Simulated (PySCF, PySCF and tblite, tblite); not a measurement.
# C₈H₁₀Si: a path driven as a shift of bonds, and NMR exchange

How fast is a shift of bonds in C₈H₁₀Si (`[SiH3]C1=C[C@@H]2C=C[C@@H]3[C@H]1[C@H]23`), and when do the exchanging lines merge?

Programs: PySCF 2.14.0 with density-fitted response routines of our own, and tblite 0.8.0. All values are computed, except where a source is named. Atoms count from 0 throughout.

### 1 The starting structure

19 atoms, charge 0, multiplicity 1; geometry from: force field or distance geometry start.

Bonds of the start (Å): C1–C2 1.33, C1–C7 1.49, C2–C3 1.48, C2–H12 1.07, C3–C4 1.53, C3–C8 1.47, C3–H13 1.10, C4–C5 1.31, C4–H14 1.09, C5–C6 1.46, C5–H15 1.11, C6–C7 1.47, C6–C8 1.50, C6–H16 1.12, C7–C8 1.51, C7–H17 1.13, C8–H18 1.09, Si0–C1 1.83, Si0–H10 1.49, Si0–H11 1.48, Si0–H9 1.48.

### 2 GFN2-xTB relaxation, start minimum

Job settings and geometry (Å):

```
{"job": {"xc": "GFN2-xTB", "basis": "xTB", "kind": "relax"}, "charge": 0, "multiplicity": 1}
Si    -2.078800    -0.196100    -1.493500
C     -0.374400    -0.025900    -0.845900
C      0.685000    -0.803300    -1.070500
C      1.892600    -0.332600    -0.359900
C      1.856800    -1.140800     0.935300
C      1.222800    -0.415700     1.826400
C      0.778700     0.887200     1.334900
C      0.054800     1.075500     0.064700
C      1.567200     1.034700     0.062300
H     -3.102200     0.026700    -0.451800
H     -2.336000    -1.561700    -2.028700
H     -2.287900     0.697500    -2.655200
H      0.650900    -1.664500    -1.708500
H      2.832000    -0.477400    -0.920500
H      2.282800    -2.138500     1.073000
H      1.061000    -0.769600     2.865500
H      0.817100     1.720400     2.088800
H     -0.408200     2.084500    -0.153900
H      2.150800     1.926900    -0.164400
```

On the command line:

```
OMP_NUM_THREADS=1 python ens_run.py task.json out
```

This one command runs the whole study; its stages follow in the order run.

The program printed:

```text
step      E/eV     max force
  0    -649.64106    2.813
  1    -649.94238    1.199
  2    -650.00181    0.566
  3    -650.03121    0.746
  4    -650.05540    0.358
  5    -650.07427    0.275
  6    -650.08960    0.320
  7    -650.10629    0.387
  8    -650.11980    0.312
  9    -650.12978    0.214
 10    -650.13615    0.195
 11    -650.14042    0.145
 12    -650.14408    0.145
 13    -650.14802    0.159
 14    -650.15243    0.173
 15    -650.15696    0.166
 16    -650.16086    0.164
 17    -650.16378    0.144
 18    -650.16582    0.082
 19    -650.16714    0.074
 20    -650.16795    0.064
 21    -650.16851    0.059
 22    -650.16910    0.065
 23    -650.16982    0.061
 24    -650.17061    0.073
 25    -650.17141    0.079
 26    -650.17225    0.065
 27    -650.17323    0.073
 28    -650.17434    0.091
 29    -650.17541    0.084
 30    -650.17641    0.087
 31    -650.17744    0.077
 32    -650.17857    0.105
 33    -650.17968    0.118
 34    -650.18064    0.093
 35    -650.18152    0.085
 36    -650.18245    0.094
 37    -650.18333    0.069
 38    -650.18399    0.066
 39    -650.18446    0.061
 40    -650.18490    0.060
 41    -650.18537    0.054
 42    -650.18581    0.046
 43    -650.18613    0.044
 44    -650.18632    0.033
 45    -650.18645    0.021
 46    -650.18653    0.018
 47    -650.18658    0.021
 48    -650.18662    0.020
 49    -650.18665    0.011
 50    -650.18668    0.011
 51    -650.18670    0.012
 52    -650.18672    0.014
 53    -650.18675    0.011
 54    -650.18676    0.012
 55    -650.18678    0.012
 56    -650.18680    0.011
 57    -650.18683    0.014
 58    -650.18687    0.018
 59    -650.18693    0.017
 60    -650.18697    0.018
 61    -650.18702    0.017
 62    -650.18706    0.016
 63    -650.18711    0.016
 64    -650.18718    0.018
 65    -650.18726    0.021
 66    -650.18736    0.030
 67    -650.18749    0.037
 68    -650.18764    0.034
 69    -650.18781    0.031
 70    -650.18798    0.027
 71    -650.18812    0.030
 72    -650.18824    0.030
 73    -650.18837    0.029
 74    -650.18855    0.031
 75    -650.18878    0.039
 76    -650.18904    0.038
 77    -650.18925    0.041
 78    -650.18933    0.032
 79    -650.18947    0.044
 80    -650.18960    0.031
 81    -650.18975    0.022
 82    -650.18991    0.026
 83    -650.19002    0.025
 84    -650.19014    0.025
 85    -650.19031    0.035
 86    -650.19050    0.029
 87    -650.19065    0.033
 88    -650.19070    0.028
 89    -650.19078    0.020
 90    -650.19081    0.019
 91    -650.19085    0.017
 92    -650.19090    0.021
 93    -650.19099    0.029
 94    -650.19108    0.027
 95    -650.19118    0.019
 96    -650.19124    0.017
 97    -650.19129    0.017
 98    -650.19134    0.017
 99    -650.19138    0.014
100    -650.19142    0.012
101    -650.19145    0.012
102    -650.19147    0.012
103    -650.19150    0.011
104    -650.19152    0.010
105    -650.19154    0.010
106    -650.19156    0.008
107    -650.19156    0.007
108    -650.19157    0.008
109    -650.19158    0.007
110    -650.19158    0.006
111    -650.19159    0.005
112    -650.19159    0.003
113    -650.19159    0.002
```

It took 0.93 s on 1 thread of Arm Neoverse V1, shared host.

Relaxing gained 0.551 eV and moved the atoms by 0.27 Å on average (rms).

### 3 Relaxed scan, to the middle

Job settings and geometry (Å):

```
{"job": {"xc": "GFN2-xTB", "basis": "xTB", "coordinate": [["d", [7, 6], 1], ["d", [2, 4], -1]], "kind": "drive"}, "charge": 0, "multiplicity": 1}
Si    -2.066901    -0.269767    -1.394727
C     -0.289890    -0.006665    -0.869475
C      0.755416    -0.822874    -1.075624
C      1.995267    -0.337062    -0.365327
C      1.745774    -1.118935     0.902735
C      1.045935    -0.390518     1.774831
C      0.844382     0.966796     1.272218
C      0.161010     1.166667    -0.110076
C      1.654285     1.102004     0.014032
H     -2.905081    -0.460139    -0.206637
H     -2.142460    -1.448935    -2.257013
H     -2.532571     0.916714    -2.120151
H      0.722240    -1.779986    -1.567100
H      2.945775    -0.510184    -0.864334
H      2.002927    -2.159730     0.990983
H      0.662001    -0.724303     2.722704
H      0.714762     1.780259     1.971345
H     -0.368860     2.101571    -0.223503
H      2.320944     1.922475    -0.196633
```

The program printed:

```text
point  coordinate     E/eV
  0     -0.529     -650.15894
  1     -0.370     -650.07026
  2     -0.187     -649.97944
  3     -0.001     -649.94752
```

Run time: 0.53 s. Hardware: 1 thread of Arm Neoverse V1, shared host.

The highest point is number 3, 4.9 kcal/mol above the first.

### 4 Relaxed scan, from the middle, back

Job settings and geometry (Å):

```
{"job": {"xc": "GFN2-xTB", "basis": "xTB", "coordinate": [["d", [7, 6], 1], ["d", [2, 4], -1]], "kind": "drive"}, "charge": 0, "multiplicity": 1}
Si    -2.034787    -0.283642    -1.362014
C     -0.268801     0.018605    -0.839866
C      0.783223    -0.908069    -0.831749
C      2.065693    -0.263950    -0.393583
C      1.545308    -1.145927     0.703578
C      1.018893    -0.368025     1.734027
C      0.943429     0.961440     1.317249
C      0.190891     1.191441    -0.222799
C      1.670201     1.136895     0.015188
H     -2.905262    -0.499308    -0.200574
H     -2.085773    -1.458718    -2.233609
H     -2.508917     0.896550    -2.092265
H      0.752006    -1.840555    -1.369196
H      3.006832    -0.454121    -0.887396
H      1.839254    -2.174917     0.819857
H      0.582986    -0.754194     2.637407
H      0.701622     1.782311     1.970260
H     -0.365946     2.113191    -0.222721
H      2.320644     1.978471    -0.175924
```

The program printed:

```text
point  coordinate     E/eV
  0     -0.095     -649.95728
  1     -0.187     -649.98164
  2     -0.280     -650.02147
  3     -0.370     -650.07273
  4     -0.452     -650.12220
  5     -0.528     -650.15946
  6     -0.603     -650.18253
  7     -0.676     -650.19006
```

Wall time 0.97 s (1 thread of Arm Neoverse V1, shared host).

### 5 Relaxed scan, from the middle, on

job is that of step 4.

The program printed:

```text
point  coordinate     E/eV
  0      0.091     -649.95369
  1      0.185     -649.97681
  2      0.278     -650.01523
  3      0.369     -650.06543
  4      0.450     -650.11414
  5      0.527     -650.15136
  6      0.603     -650.17447
  7      0.677     -650.18210
```

Wall time 0.97 s (1 thread of Arm Neoverse V1, shared host).

### 6 Nudged elastic band, leg 1

Job settings and geometry (Å):

```
{"job": {"xc": "GFN2-xTB", "basis": "xTB", "kind": "neb"}, "charge": 0, "multiplicity": 1}
Si    -2.063522    -0.269002    -1.406549
C     -0.288112    -0.007329    -0.875453
C      0.756800    -0.826253    -1.072476
C      1.993584    -0.339975    -0.357167
C      1.735573    -1.117462     0.911841
C      1.031243    -0.385450     1.777344
C      0.834833     0.970623     1.269258
C      0.160621     1.167797    -0.117836
C      1.652961     1.100809     0.015782
H     -2.903451    -0.473916    -0.222036
H     -2.135006    -1.438660    -2.282110
H     -2.530252     0.925154    -2.118521
H      0.724602    -1.785534    -1.559640
H      2.946476    -0.516232    -0.850411
H      1.990628    -2.158351     1.004695
H      0.641063    -0.715913     2.723862
H      0.702152     1.786548     1.964844
H     -0.367254     2.103009    -0.237791
H      2.322479     1.919495    -0.192993
```

The program printed:

```text
image   E - E0 / eV
  0       0.0000
  1       0.0467
  2       0.2428
  3       0.0695
  4       0.0078
  5       0.0033
  6      -0.0000
```

Run time: 2.2 s. Hardware: 1 thread of Arm Neoverse V1, shared host; peak memory 0.19 GiB.

The highest point is number 2, 5.6 kcal/mol above the first.

### 7 Saddle search, leg 1

Job settings and geometry (Å):

```
{"job": {"xc": "GFN2-xTB", "basis": "xTB", "kind": "saddle"}, "charge": 0, "multiplicity": 1}
Si    -2.412587    -0.284077    -1.278649
C     -0.647260     0.027592    -0.758677
C      0.402229    -0.899674    -0.749263
C      1.683875    -0.262322    -0.301382
C      1.161715    -1.141300     0.796786
C      0.630406    -0.360864     1.821519
C      0.558164     0.968951     1.402925
C     -0.186090     1.200662    -0.140679
C      1.291186     1.140326     0.104408
H     -3.288390    -0.501433    -0.121401
H     -2.454367    -1.464123    -2.144255
H     -2.890121     0.891626    -2.012913
H      0.372107    -1.834357    -1.282868
H      2.624347    -0.454186    -0.796056
H      1.447419    -2.172954     0.909565
H      0.185958    -0.746791     2.720257
H      0.316226     1.789078     2.057231
H     -0.739154     2.124322    -0.142909
H      1.944337     1.979525    -0.083638
```

The program printed:

```text
step      E/eV     max force
  0    -649.94874   0.0383
  1    -649.95180   0.0444
  2    -649.95206   0.1105
  3    -649.95243   0.0209
  4    -649.95280   0.0341
  5    -649.95306   0.0319
  6    -649.95327   0.0094
  7    -649.95331   0.0099
  8    -649.95333   0.0049
  9    -649.95334   0.0014
lowest wavenumbers (cm-1): -338.1 59.5 105.6 177.9 364.6 377.8
```

It took 5.7 s on 1 thread of Arm Neoverse V1, shared host; peak memory 0.19 GiB.

Point group Cs; 1 imaginary mode, 338i cm⁻¹, carried by C6, C4, C7, C2. Steps downhill from it reached both ends.

(Continued in part 2 of 2.)
